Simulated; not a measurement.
# LuTe3: a trial structure relaxed, part 4 of 4

The task: take a trial cell of LuTe3 to zero force and stress.

DFT PBE, scalar-relativistic, plane waves, PAW.

## Step 5: Full relaxation

The end of the coarse run is made exact in the group found at a tolerance of 0.06 Å and reduced to its primitive cell.

input.yaml reads:

```yaml
crystal:
  lattice:
    - [6.3457170006, 0.0, 0.0]
    - [-3.1728585003, 5.4955521277, 0.0]
    - [0.0, 0.0, 3.5279244861]
  atoms:
    - { symbol: Lu, position: [0.0, 0.0, 0.5] }
    - { symbol: Te, position: [0.5, 0.0, 0.0] }
    - { symbol: Te, position: [0.0, 0.5, 0.0] }
    - { symbol: Te, position: [0.5, 0.5, 0.0] }
basis:
  ecutwfc: 420
kpoints:
  mp_grid: { grid: [12, 12, 14] }
hamiltonian:
  xc: pbe
scf:
  occupations: { method: gaussian, width: 0.1 }
output:
  forces: true
  stress: true
  eigenvalues: true
relax:
  adjacent_minimum: "off"
  f_tol: 0.01
  max_steps: 80
  cell: { stress_tol: 0.05 }
```

Started as:

```sh
$ dft run input.yaml --threads 1 --pin off --max-ram 2560MiB --backend cpu --events-out ev --progress --plain --runs-dir out
```

Output:

```text
Warning: RAYON_NUM_THREADS=1 ignored (pool sized by the plan → 1); use --threads N
Engine: dft, x86_64-unknown-linux-gnu
Pseudopotentials: kind: paw
Pseudopotential: Lu, paw, valence charge 25, recommended cutoff 420 eV (normal), Lu.paw
Pseudopotential: Te, paw, valence charge 16, recommended cutoff 420 eV (normal), Te.paw
Functional definition: PBE
  parameter kappa = 0.804
  parameter beta = 0.06672455060314922
  exchange = pbe_x(kappa = kappa, mu = beta*pi^2/3)
  correlation = pbe_c(beta = beta)
Crystal: 4 atoms, lattice volume = 123.030 Å³
Basis set: ecut = 420 eV, 2387 PW (Γ), exchange–correlation on 90×90×48 points (8 copies of the dense FFT grid, shifted against one another)
Bands: 44, of which v1, the nominal top of the filled ones, is band 37 counted from 1 (36 counted from 0)
Symmetry: 24 space group operations
Space group: P6/mmm (ITA 191), of the structure as read, at distance tolerance 5.0e-5 Å
k-points: 152 of 2016
Non-local potential: Lu, projectors of the file, l = 0: 3, l = 1: 2, l = 2: 2, l = 3: 3
Non-local potential: Te, projectors of the file, l = 0: 2, l = 1: 2, l = 2: 2, l = 3: 2
PAW form: soft (Blöchl's): semilocal exchange-correlation on the pseudo side does not see the compensation charge
PAW one-centre angular grid: Lu, 590 points (default); XC on 64 Gauss nodes
PAW one-centre angular grid: Te, 590 points (default); XC on 64 Gauss nodes
Initial density: superposition of atomic densities (neutral atoms: chi_scale 0, normalization atom), corrected by the library's trained network
Initial wavefunctions: pseudopotential atomic-orbital guess
Functional: x = pbe(κ = 0.804, μ = 0.2195149727645171), c = pbe(β = 0.06672455060314922)
SCF iter   1: F=—  HF=-35672.604971 eV  |F-HF|=—  |Δ(HF+E_count)|=         —  Δρ=1.54e-3  dr2=2.82e-3  ethr=1.77e-3  ⟨swp⟩=7.9  Hψ=28151  notcnv=0
preconditioner: auto → Kerker (q_TF=auto, 2.501 Å⁻¹)  [metal: Δε(μ)=0.005 eV  Ē_g=7.757 eV  σ=0.100 eV  W_gap=0.03  n_scr=32 (ndim 8)  ℏωp=19.8 eV  f_vac=0.001  D(μ)=3.26/eV (n_scr^D=26)]
SCF iter   2: F=—  HF=-35672.601571 eV  |F-HF|=—  |Δ(HF+E_count)|=   3.40e-3  Δρ=1.44e-3  dr2=1.45e-3  ethr=3.86e-6  ⟨swp⟩=3.1  Hψ=17239  notcnv=0  defer=16
SCF iter   3: F=—  HF=-35672.600461 eV  |F-HF|=—  |Δ(HF+E_count)|=   1.11e-3  Δρ=9.83e-4  dr2=8.27e-4  ethr=1.98e-6  ⟨swp⟩=3.0  Hψ=12215  notcnv=0  defer=17
SCF iter   4: F=—  HF=-35672.600557 eV  |F-HF|=—  |Δ(HF+E_count)|=   9.58e-5  Δρ=2.99e-4  dr2=8.84e-5  ethr=1.13e-6  ⟨swp⟩=2.2  Hψ=11807  notcnv=0  defer=17
SCF iter   5: F=—  HF=-35672.600534 eV  |F-HF|=—  |Δ(HF+E_count)|=   2.26e-5  Δρ=2.35e-4  dr2=2.21e-5  ethr=1.21e-7  ⟨swp⟩=2.5  Hψ=11609  notcnv=0  defer=17
SCF iter   6: F=—  HF=-35672.600532 eV  |F-HF|=—  |Δ(HF+E_count)|=   2.39e-6  Δρ=8.75e-5  dr2=3.48e-6  ethr=3.03e-8  ⟨swp⟩=2.1  Hψ=11525  notcnv=0  defer=17
SCF iter   7: F=—  HF=-35672.600527 eV  |F-HF|=—  |Δ(HF+E_count)|=   5.30e-6  Δρ=2.25e-5  dr2=2.58e-7  ethr=4.77e-9  ⟨swp⟩=3.0  Hψ=15865  notcnv=0  defer=17
SCF iter   8: F=-35672.600526 eV  HF=-35672.600526 eV  |F-HF|=2.45e-8  |Δ(HF+E_count)|=   2.08e-7  Δρ=8.70e-6  dr2=3.62e-8  ethr=1.37e-10  ⟨swp⟩=11.1  Hψ=42202  notcnv=0
SCF 1 converged in 8 iterations: F = -35672.600526 eV  dr2 = 3.62e-8
relax step   1: F+E_penalty+E_count = -35672.60052647 eV  Δ(F+E_penalty+E_count) = +0.000e0 eV  max|allowed force component| = 1.438e-28 eV/Å  Δτ_max = 0.0000 Å  P = -0.827 GPa  Ω = 123.030 Å³  (8 SCF iters, dr2 threshold 1.00e-7 eV, accepted)
Crystal: 4 atoms, lattice volume = 120.700 Å³
Basis set: ecut = 420 eV, 2315 PW (Γ), exchange–correlation on 90×90×48 points (8 copies of the dense FFT grid, shifted against one another)
Initial density: handed on by an earlier stage of this run
Initial wavefunctions: those handed on with the density
iter 1 solved again at ethr=1.24e-5 eV; its pass at ethr=3.10e-3 eV (dr2=9.07e-3 eV) is discarded
SCF iter   1: F=—  HF=-35672.643349 eV  |F-HF|=—  |Δ(HF+E_count)|=         —  Δρ=2.16e-3  dr2=8.93e-3  ethr=1.24e-5  ⟨swp⟩=2.8  Hψ=42431  notcnv=0
preconditioner: auto → Kerker (q_TF=auto, 2.509 Å⁻¹)  [metal: Δε(μ)=0.008 eV  Ē_g=7.880 eV  σ=0.100 eV  W_gap=0.04  n_scr=32 (ndim 8)  ℏωp=20.0 eV  f_vac=0.002  D(μ)=2.62/eV (n_scr^D=8)]
SCF iter   2: F=—  HF=-35672.641671 eV  |F-HF|=—  |Δ(HF+E_count)|=   1.68e-3  Δρ=1.40e-3  dr2=3.81e-3  ethr=1.22e-5  ⟨swp⟩=2.0  Hψ=7228  notcnv=0
SCF iter   3: F=—  HF=-35672.641205 eV  |F-HF|=—  |Δ(HF+E_count)|=   4.66e-4  Δρ=3.89e-4  dr2=1.44e-4  ethr=5.22e-6  ⟨swp⟩=2.0  Hψ=12237  notcnv=0
SCF iter   4: F=—  HF=-35672.640713 eV  |F-HF|=—  |Δ(HF+E_count)|=   4.91e-4  Δρ=3.08e-4  dr2=1.15e-4  ethr=1.97e-7  ⟨swp⟩=3.3  Hψ=16886  notcnv=0
SCF iter   5: F=—  HF=-35672.640708 eV  |F-HF|=—  |Δ(HF+E_count)|=   5.42e-6  Δρ=1.03e-4  dr2=2.19e-5  ethr=1.58e-7  ⟨swp⟩=3.0  Hψ=14932  notcnv=0
SCF iter   6: F=—  HF=-35672.640692 eV  |F-HF|=—  |Δ(HF+E_count)|=   1.57e-5  Δρ=4.54e-5  dr2=3.79e-6  ethr=3.00e-8  ⟨swp⟩=3.0  Hψ=13042  notcnv=0
SCF iter   7: F=—  HF=-35672.640692 eV  |F-HF|=—  |Δ(HF+E_count)|=   6.74e-8  Δρ=2.30e-5  dr2=9.54e-7  ethr=5.19e-9  ⟨swp⟩=2.1  Hψ=11864  notcnv=0
SCF iter   8: F=-35672.640692 eV  HF=-35672.640692 eV  |F-HF|=8.77e-8  |Δ(HF+E_count)|=   7.94e-8  Δρ=5.95e-6  dr2=5.45e-8  ethr=5.48e-10  ⟨swp⟩=9.8  Hψ=43452  notcnv=0
SCF 2 converged in 8 iterations: F = -35672.640692 eV  dr2 = 5.45e-8
relax step   2: F+E_penalty+E_count = -35672.64069218 eV  Δ(F+E_penalty+E_count) = -4.017e-2 eV  max|allowed force component| = 1.841e-30 eV/Å  Δτ_max = 0.0000 Å  P = +0.471 GPa  Ω = 120.700 Å³  energy of the carried Pulay correction = +5.095e-4 eV  (8 SCF iters, dr2 threshold 4.00e-7 eV, accepted)
Crystal: 4 atoms, lattice volume = 122.274 Å³
Basis set: ecut = 420 eV, 2335 PW (Γ), exchange–correlation on 90×90×48 points (8 copies of the dense FFT grid, shifted against one another)
iter 1 solved again at ethr=4.74e-5 eV; its pass at ethr=3.10e-3 eV (dr2=3.46e-2 eV) is discarded
SCF iter   1: F=—  HF=-35672.653303 eV  |F-HF|=—  |Δ(HF+E_count)|=         —  Δρ=2.61e-3  dr2=3.52e-2  ethr=4.74e-5  ⟨swp⟩=2.0  Hψ=42107  notcnv=0
preconditioner: auto → Kerker (q_TF=auto, 2.504 Å⁻¹)  [metal: Δε(μ)=0.006 eV  Ē_g=7.857 eV  σ=0.100 eV  W_gap=0.03  n_scr=32 (ndim 8)  ℏωp=19.9 eV  f_vac=0.003  D(μ)=2.64/eV (n_scr^D=8)]
SCF iter   2: F=—  HF=-35672.648729 eV  |F-HF|=—  |Δ(HF+E_count)|=   4.57e-3  Δρ=1.35e-3  dr2=1.04e-2  ethr=4.74e-5  ⟨swp⟩=1.5  Hψ=6971  notcnv=0
SCF iter   3: F=—  HF=-35672.647380 eV  |F-HF|=—  |Δ(HF+E_count)|=   1.35e-3  Δρ=2.83e-4  dr2=1.41e-4  ethr=1.42e-5  ⟨swp⟩=2.1  Hψ=9439  notcnv=0
SCF iter   4: F=—  HF=-35672.647124 eV  |F-HF|=—  |Δ(HF+E_count)|=   2.56e-4  Δρ=2.96e-4  dr2=1.56e-4  ethr=1.94e-7  ⟨swp⟩=3.7  Hψ=16241  notcnv=0
SCF iter   5: F=—  HF=-35672.647117 eV  |F-HF|=—  |Δ(HF+E_count)|=   6.79e-6  Δρ=1.45e-4  dr2=1.06e-4  ethr=1.94e-7  ⟨swp⟩=3.0  Hψ=15420  notcnv=0
SCF iter   6: F=—  HF=-35672.647093 eV  |F-HF|=—  |Δ(HF+E_count)|=   2.44e-5  Δρ=5.67e-5  dr2=1.54e-5  ethr=1.45e-7  ⟨swp⟩=2.1  Hψ=9876  notcnv=0
SCF iter   7: F=—  HF=-35672.647093 eV  |F-HF|=—  |Δ(HF+E_count)|=   5.13e-7  Δρ=2.02e-5  dr2=1.50e-6  ethr=2.11e-8  ⟨swp⟩=2.1  Hψ=11924  notcnv=0
SCF iter   8: F=-35672.647094 eV  HF=-35672.647094 eV  |F-HF|=1.41e-7  |Δ(HF+E_count)|=   2.13e-7  Δρ=8.53e-6  dr2=9.36e-8  ethr=5.48e-10  ⟨swp⟩=10.6  Hψ=46605  notcnv=0
SCF 3 converged in 8 iterations: F = -35672.647094 eV  dr2 = 9.36e-8
relax step   3: F+E_penalty+E_count = -35672.64709354 eV  Δ(F+E_penalty+E_count) = -6.401e-3 eV  max|allowed force component| = 4.316e-29 eV/Å  Δτ_max = 0.0000 Å  P = +0.135 GPa  Ω = 122.274 Å³  energy of the carried Pulay correction = +2.333e-4 eV  (8 SCF iters, dr2 threshold 4.00e-7 eV, accepted)
Crystal: 4 atoms, lattice volume = 122.570 Å³
Basis set: ecut = 420 eV, 2341 PW (Γ), exchange–correlation on 90×90×48 points (8 copies of the dense FFT grid, shifted against one another)
iter 1 solved again at ethr=2.70e-7 eV; its pass at ethr=3.10e-3 eV (dr2=1.97e-4 eV) is discarded
SCF iter   1: F=—  HF=-35672.647309 eV  |F-HF|=—  |Δ(HF+E_count)|=         —  Δρ=1.96e-4  dr2=1.54e-4  ethr=2.70e-7  ⟨swp⟩=3.1  Hψ=37895  notcnv=0
preconditioner: auto → Kerker (q_TF=auto, 2.503 Å⁻¹)  [metal: Δε(μ)=0.015 eV  Ē_g=7.848 eV  σ=0.100 eV  W_gap=0.09  n_scr=32 (ndim 8)  ℏωp=19.8 eV  f_vac=0.003  D(μ)=2.67/eV (n_scr^D=8)]
SCF iter   2: F=—  HF=-35672.647288 eV  |F-HF|=—  |Δ(HF+E_count)|=   2.15e-5  Δρ=1.17e-4  dr2=4.71e-5  ethr=2.11e-7  ⟨swp⟩=2.0  Hψ=8106  notcnv=0
SCF iter   3: F=—  HF=-35672.647275 eV  |F-HF|=—  |Δ(HF+E_count)|=   1.29e-5  Δρ=5.90e-5  dr2=5.33e-6  ethr=6.45e-8  ⟨swp⟩=2.1  Hψ=12108  notcnv=0
SCF iter   4: F=—  HF=-35672.647266 eV  |F-HF|=—  |Δ(HF+E_count)|=   9.01e-6  Δρ=3.63e-5  dr2=2.06e-6  ethr=7.30e-9  ⟨swp⟩=3.0  Hψ=16790  notcnv=0
SCF iter   5: F=—  HF=-35672.647266 eV  |F-HF|=—  |Δ(HF+E_count)|=   5.31e-7  Δρ=1.96e-5  dr2=1.11e-6  ethr=2.83e-9  ⟨swp⟩=2.8  Hψ=13605  notcnv=0
SCF iter   6: F=-35672.647266 eV  HF=-35672.647266 eV  |F-HF|=1.10e-8  |Δ(HF+E_count)|=   2.49e-7  Δρ=5.27e-6  dr2=6.95e-8  ethr=1.46e-10  ⟨swp⟩=8.6  Hψ=52047  notcnv=0
SCF 4 converged in 6 iterations: F = -35672.647266 eV  dr2 = 6.95e-8
relax step   4: F+E_penalty+E_count = -35672.64726620 eV  Δ(F+E_penalty+E_count) = -1.727e-4 eV  max|allowed force component| = 4.470e-30 eV/Å  Δτ_max = 0.0000 Å  P = -0.030 GPa  Ω = 122.570 Å³  energy of the carried Pulay correction = +1.712e-4 eV  (6 SCF iters, dr2 threshold 1.07e-7 eV, accepted)
Basis set: ecut = 420 eV, 2341 PW (Γ), exchange–correlation on 90×90×50 points (8 copies of the dense FFT grid, shifted against one another)
Initial wavefunctions: pseudopotential atomic-orbital guess (no wavefunctions were taken with the density)
iter 1 solved again at ethr=3.91e-7 eV; its pass at ethr=3.10e-3 eV (dr2=2.86e-4 eV) is discarded
SCF iter   1: F=—  HF=-35672.646689 eV  |F-HF|=—  |Δ(HF+E_count)|=         —  Δρ=1.97e-4  dr2=1.18e-6  ethr=3.91e-7  ⟨swp⟩=4.1  Hψ=51104  notcnv=0
preconditioner: auto → Kerker (q_TF=auto, 2.503 Å⁻¹)  [metal: Δε(μ)=0.008 eV  Ē_g=7.850 eV  σ=0.100 eV  W_gap=0.05  n_scr=32 (ndim 8)  ℏωp=19.8 eV  f_vac=0.003  D(μ)=2.68/eV (n_scr^D=8)]
SCF iter   2: F=—  HF=-35672.647022 eV  |F-HF|=—  |Δ(HF+E_count)|=   3.33e-4  Δρ=1.00e-4  dr2=3.47e-7  ethr=1.61e-9  ⟨swp⟩=3.0  Hψ=14747  notcnv=0
SCF iter   3: F=—  HF=-35672.647144 eV  |F-HF|=—  |Δ(HF+E_count)|=   1.21e-4  Δρ=3.96e-6  dr2=2.13e-8  ethr=4.75e-10  ⟨swp⟩=2.0  Hψ=10319  notcnv=0
SCF iter   4: F=—  HF=-35672.647143 eV  |F-HF|=—  |Δ(HF+E_count)|=   7.37e-9  Δρ=2.06e-6  dr2=5.62e-9  ethr=2.91e-11  ⟨swp⟩=2.7  Hψ=14662  notcnv=0
SCF iter   5: F=—  HF=-35672.647144 eV  |F-HF|=—  |Δ(HF+E_count)|=   1.59e-8  Δρ=1.40e-6  dr2=3.70e-9  ethr=7.70e-12  ⟨swp⟩=3.0  Hψ=13263  notcnv=0
SCF iter   6: F=—  HF=-35672.647144 eV  |F-HF|=—  |Δ(HF+E_count)|=  7.79e-10  Δρ=8.08e-7  dr2=1.64e-9  ethr=5.07e-12  ⟨swp⟩=2.0  Hψ=11225  notcnv=0
SCF iter   7: F=—  HF=-35672.647144 eV  |F-HF|=—  |Δ(HF+E_count)|=   1.25e-9  Δρ=3.13e-7  dr2=1.81e-10  ethr=2.24e-12  ⟨swp⟩=2.0  Hψ=11619  notcnv=0
SCF iter   8: F=-35672.647144 eV  HF=-35672.647144 eV  |F-HF|=0.00e0  |Δ(HF+E_count)|=  7.28e-11  Δρ=8.09e-8  dr2=1.21e-11  ethr=1.00e-12  ⟨swp⟩=5.2  Hψ=36819  notcnv=0
SCF 5 converged in 8 iterations: F = -35672.647144 eV  dr2 = 1.21e-11
relax step   5: F+E_penalty+E_count = -35672.64714351 eV  Δ(F+E_penalty+E_count) = +1.227e-4 eV  max|allowed force component| = 2.132e-30 eV/Å  Δτ_max = 0.0000 Å  P = -0.031 GPa  Ω = 122.570 Å³  stress off target by 4.22e-2 GPa  SCF on the basis re-selected at this cell (its energy is not comparable with the rows above)  (8 SCF iters)
basis re-selected at this cell: Δ(F+E_penalty+E_count) = +1.227e-4 eV, ΔP = -0.002 GPa vs the last step (what re-selecting the basis moved, of the pressure what is left beyond the Pulay correction that the steps carried, after the strain that the cell walked since its last selection, with what the two solves' SCF thresholds leave and, on support functions, any second-order correction that the steps lacked; it is no measure of the basis error at this ecutwfc). The dense FFT grid was sized anew with the basis: this SCF ran on 45×45×25 points, the steps before it on 45×45×24, so part of this shift can come from that change (see relax.cell in the input reference). This SCF's stress stands 4.22e-2 GPa from its target on what of the cell is left free (relax.cell.stress_tol is 5.00e-2 GPa) and its largest allowed force component is 2.13e-30 eV/Å (relax.f_tol is 1.00e-2 eV/Å): within both
SCF converged after 8 iterations
Free energy (F): -35672.647144 eV
Harris-Foulkes:  -35672.647144 eV  (|F-HF|=0.00e0)
Internal energy: -35672.633755 eV  (E = F + TS)
E sigma→0 (E₀):  -35672.640449 eV
Entropy (-TS):   -0.013388 eV (-3.347 meV/atom)
Fermi energy:    11.370991 eV
--- Per-component energies (eV) ---
  E_band       = -780.987474
  E_kinetic    = 954.417223
  E_local      = -10663.143306  (includes V_loc(G=0)·N_el)
  E_nonlocal   = -354.282412
  E_hartree    = 5316.774892
  E_xc         = -589.775498
  E_vxc        = -568.914286  (∫ρ·V_xc dr)
  E_paw        = -21359.017224  (= ΣΔE_a)
  E_vpaw       = -782.614128  (= ΣTr[D̂ρ^β])
  E_aug_tail   = -0.000517  (compensation charges beyond the density's cutoff)
  E_ewald      = -8977.606915
  E_smearing   = -0.013388  (= −TS)
  E_closure    = -0.000000  (closes the sum)
  Σ components = -35672.647144   (vs F -35672.647144, Δ=0.00e0)
--- Forces (eV/Å), atoms counted from 1 ---
  atom   1  Lu     0.00000000    -0.00000000     0.00000000
  atom   2  Te    -0.00000000     0.00000000     0.00000000
  atom   3  Te     0.00000000     0.00000000     0.00000000
  atom   4  Te    -0.00000000     0.00000000     0.00000000
  max |Σ_I F_I| component: 1.61e-30 eV/Å
--- Stress (GPa, compression-positive) ---
       -0.042235      -0.000000       0.000000
       -0.000000      -0.042235       0.000000
        0.000000       0.000000      -0.009873
  P = ⅓ Tr σ = -0.0314 GPa (-0.314 kbar)
--- Band table (eV; the first three rows and the last of 152) ---
  k-point 0: bands = ["-46.4738", "-26.0531", "-26.0389", "-26.0389", "-25.9823", "-25.9823", "-25.9493", "-25.9464", "-25.9220", "-25.9220", "-25.8784", "-25.8726", "-25.8726", "-25.8632", "-25.8543", "-25.8543", "-17.1345", "-17.1345", "-16.9056", "-2.2997", "0.7226", "0.7226", "4.6573", "4.8036", "4.8247", "4.8247", "4.8247", "4.8247", "4.8610", "4.8752", "6.2809", "6.2809", "9.0049", "10.0090", "12.1708", "12.4062", "12.4062", "12.5057", "13.1337", "13.1337", "13.8199", "13.8199", "13.8583", "13.8583"]
  k-point 1: bands = ["-46.4736", "-26.0531", "-26.0388", "-26.0388", "-25.9822", "-25.9822", "-25.9493", "-25.9466", "-25.9221", "-25.9221", "-25.8779", "-25.8727", "-25.8727", "-25.8633", "-25.8537", "-25.8537", "-17.1338", "-17.1338", "-16.9125", "-2.2664", "0.7550", "0.7550", "4.6783", "4.8038", "4.8246", "4.8246", "4.8260", "4.8260", "4.8591", "4.8829", "6.2992", "6.2992", "9.0528", "9.5897", "11.9640", "11.9640", "12.5048", "12.5361", "13.3440", "13.3440", "13.6360", "13.6360", "14.0119", "14.0119"]
  k-point 2: bands = ["-46.4730", "-26.0529", "-26.0388", "-26.0388", "-25.9822", "-25.9822", "-25.9493", "-25.9471", "-25.9225", "-25.9225", "-25.8764", "-25.8732", "-25.8732", "-25.8637", "-25.8521", "-25.8521", "-17.1319", "-17.1319", "-16.9317", "-2.1701", "0.8489", "0.8489", "4.7283", "4.8042", "4.8244", "4.8244", "4.8297", "4.8297", "4.8540", "4.9152", "6.3512", "6.3512", "8.5129", "9.5076", "11.1460", "11.1460", "12.6237", "13.0412", "13.4209", "13.4209", "13.5944", "13.5944", "14.1519", "14.1519"]
  k-point 151: bands = ["-46.4697", "-26.0277", "-26.0233", "-26.0233", "-25.9895", "-25.9863", "-25.9863", "-25.9369", "-25.9369", "-25.9234", "-25.8770", "-25.8712", "-25.8712", "-25.8564", "-25.8564", "-25.8458", "-17.1208", "-17.1208", "-17.0421", "-0.4435", "-0.4435", "1.2782", "4.8033", "4.8081", "4.8128", "4.8128", "4.8324", "4.8511", "4.8511", "6.7596", "6.7596", "7.8368", "7.8368", "7.8490", "7.9560", "10.7698", "10.7698", "11.9712", "12.2210", "12.6003", "12.6003", "13.0889", "13.0889", "15.7383"]
--- Relaxed structure (4 steps of the walk, 4 accepted, 1 SCFs on fresh bases) ---
  F+E_penalty+E_count = -35672.64714351 eV   max|allowed force component| = 2.132e-30 eV/Å   (the final SCF, on the basis selected at the relaxed cell)
  cell:  # Å, volume = 122.5703 Å³
    - [6.223127297811766, 0.0, -1.351491870524279e-33]
    - [-3.111563648905883, 5.389386330889397, 6.4027847184146755e-34]
    - [-7.513668293680603e-34, -2.2768691799032128e-35, 3.6545781474321837]
  atoms:
    - { symbol: Lu, position: [-1.7163287380387522e-37, -1.2001172616928689e-35, 0.5] }
    - { symbol: Te, position: [0.5, 2.4139240738993447e-35, -1.6277790972690256e-35] }
    - { symbol: Te, position: [1.2499371685344838e-68, 0.5, 1.414532927321119e-35] }
    - { symbol: Te, position: [0.5, 0.5, 3.7460243854182366e-35] }
```

Wall time 2.9 min (1 thread of Intel Xeon 6975P-C (Granite Rapids), shared host); peak memory 0.86 GiB.

The steps of the relaxation:

```csv
step,E - E(step 1) (eV/cell),largest force component (eV/Å),pressure (GPa),volume (Å³)
1,0.0000,0.0000,-0.83,123.03
2,-0.0402,0.0000,0.47,120.70
3,-0.0466,0.0000,0.14,122.27
4,-0.0467,0.0000,-0.03,122.57
5,-0.0466,0.0000,-0.03,122.57
```

Step 1 is the start. Step 5 repeats the geometry before it on a plane-wave basis chosen anew for that cell, so its energy need not be comparable with the rows above.

|  | before | after | change |
| --- | --- | --- | --- |
| a (Å) | 6.346 | 6.223 | -1.9 % |
| b (Å) | 6.346 | 6.223 | -1.9 % |
| c (Å) | 3.528 | 3.655 | +3.6 % |
| volume (Å³/atom) | 30.76 | 30.64 | -0.4 % |
| shortest distance (Å) | 3.173 | 3.112 | -1.9 % |
| space group (0.01 Å) | P6/mmm | P6/mmm | same |

The run keeps the 24 symmetry operations of the start, so it could not have lowered the symmetry.

## Step 6: Summary of results

The summary covers parts 1 to 4. Changes of volume or cell count from the first structure of part 1.

| quantity | value |
| --- | --- |
| symmetry at the end (tolerance 0.05 Å) | space group P6/mmm (No. 191) |
| conventional cell | a = 6.223 Å, b = 6.223 Å, c = 3.655 Å, α = 90.00°, β = 90.00°, γ = 120.00° |
| volume | 30.64 Å³/atom |
| energy over the elements | -0.08 eV/atom |
| gap on the mesh | none (metal) |

In words: The space group P6/mmm (No. 191) is kept, and the volume per atom shrinks by 12.6 % from the first guess. A negative formation energy is needed for stability but isn't enough; other structures and compounds were not set against it here. No finished test with a distortion of lower symmetry is shown, so the end may be a saddle point. Spin-orbit coupling is left out for Lu, Te.
